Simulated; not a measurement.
What does this script print? It uses the program's Python interface.

`al2fh5nsb.py`:
```python
"""Gap between spin states of Al2FH5NSb at one geometry."""

import warnings

import dft

warnings.simplefilter("ignore", dft.DeckWarning)

geometry_ang = [
    ("F", [0.5674, -2.8293, 0.8654]),
    ("Al", [0.132, -1.2113, 0.0706]),
    ("Al", [1.9539, 0.3177, -0.607]),
    ("N", [-1.6074, -0.7575, -0.3465]),
    ("Sb", [-2.2247, 0.9794, 0.6536]),
    ("H", [1.6541, 1.7126, -1.325]),
    ("H", [3.5283, -0.0801, -0.2783]),
    ("H", [-1.6801, -0.5406, -1.3718]),
    ("H", [-1.4374, 0.4963, 2.2068]),
    ("H", [-0.803, 1.8616, 0.1352]),
]
al2fh5nsb = dft.Crystal.molecule()
for symbol, xyz in geometry_ang:
    al2fh5nsb = al2fh5nsb.atom(symbol, xyz)

model = (
    al2fh5nsb.calculation()
    .basis(gaussian="def2-SVP")
    .correlation("mp2")
)
found = {}
for unpaired in [0, 2]:
    report = model.spin("collinear", total=unpaired).run().report
    s = unpaired / 2
    found[unpaired] = report["free_energy_ev"]
    print(f"2S+1 = {unpaired + 1}: E = {found[unpaired]:.5f} eV, <S^2> = {abs(report['mean_field']['state']['spin_squared']):.3f} (pure state {s * (s + 1):.2f})")
lowest = min(found, key=found.get)
for unpaired, e in found.items():
    print(f"multiplicity {unpaired + 1}: {96.485332 * (e - found[lowest]):.1f} kJ/mol above the lowest")
```

Running `python al2fh5nsb.py` prints:
```text
2S+1 = 1: E = -23952.69526 eV, <S^2> = 0.000 (pure state 0.00)
2S+1 = 3: E = -23950.09023 eV, <S^2> = 2.010 (pure state 2.00)
multiplicity 1: 0.0 kJ/mol above the lowest
multiplicity 3: 251.3 kJ/mol above the lowest
```

In order: multiplicity 1 (+0.00 eV) and multiplicity 3 (+2.61 eV), all at the one geometry.

Reading the output:
- The settings weren't tested for convergence.
- The geometry is a force-field or estimated start, not a minimum of this method, and the basis set is short of its limit. All parts are taken at fixed geometry, without zero-point energy.
- def2 sets replace the cores of elements past krypton by effective core potentials.
- Spin-orbit coupling, which mixes and shifts the spin states of heavy atoms, is left out.
- S² is that of the Hartree-Fock reference.
- Finished in 12 s on 1 thread of Intel(R) Xeon(R) 6975P-C (Granite Rapids) (shared host), peak memory 0.54 GiB.
